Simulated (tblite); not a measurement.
# C3H11GeN2P: the cost of one run

Programs: tblite 0.8.0 and PySCF 2.14.0, with density-fitted response routines of our own. Each step states its level of theory. These are calculated values for one molecule in the gas phase, unless marked as measured. Atoms count from 0, in the outputs and in this text.

### 1 Starting geometry

18 atoms, charge 0, multiplicity 1; geometry from: force field or distance geometry start.

Bonds of the start (Å): C0–C1 1.52, C1–C2 1.56, C2–Ge3 1.91, Ge3–N4 1.87, Ge3–P5 2.28, Ge3–N6 1.85, N6–C1 1.48, C0–H7 1.11, C0–H8 1.11, C0–H9 1.11, C1–H10 1.12, C2–H11 1.11, C2–H12 1.12, N4–H13 1.04, N4–H14 1.04, P5–H15 1.45, P5–H16 1.45, N6–H17 1.05.

### 2 Relaxing the molecule with GFN2-xTB

The job: settings as JSON, then the geometry in Å.

```
{"job": {"kind": "relax", "xc": "GFN2-xTB", "basis": "xTB"}, "charge": 0, "multiplicity": 1}
C     -2.098300     1.018400     0.127500
C     -1.264500    -0.218100    -0.144700
C     -0.319300    -0.569000     1.046500
Ge     1.184300    -0.278500    -0.091600
N      2.119400    -1.831000    -0.542900
P      2.434400     1.570100     0.352800
N     -0.267200     0.049100    -1.199200
H     -2.787400     0.841100     0.985500
H     -1.455300     1.890700     0.365400
H     -2.717000     1.256500    -0.767200
H     -1.913600    -1.090300    -0.397500
H     -0.419300    -1.629000     1.362200
H     -0.364400     0.164500     1.891600
H      2.681800    -2.106900     0.285700
H      1.405500    -2.570200    -0.697100
H      1.292000     2.465800     0.335000
H      2.782000     1.787000    -1.037000
H     -0.302100    -0.744000    -1.886600
```

The run is started by

```sh
> OMP_NUM_THREADS=1 python probes_run.py task.json out
```

This one command runs all jobs of the session in turn.

**Question.** How long does this first job take on 1 thread of Arm Neoverse N1, shared host?

About 1.3 s.
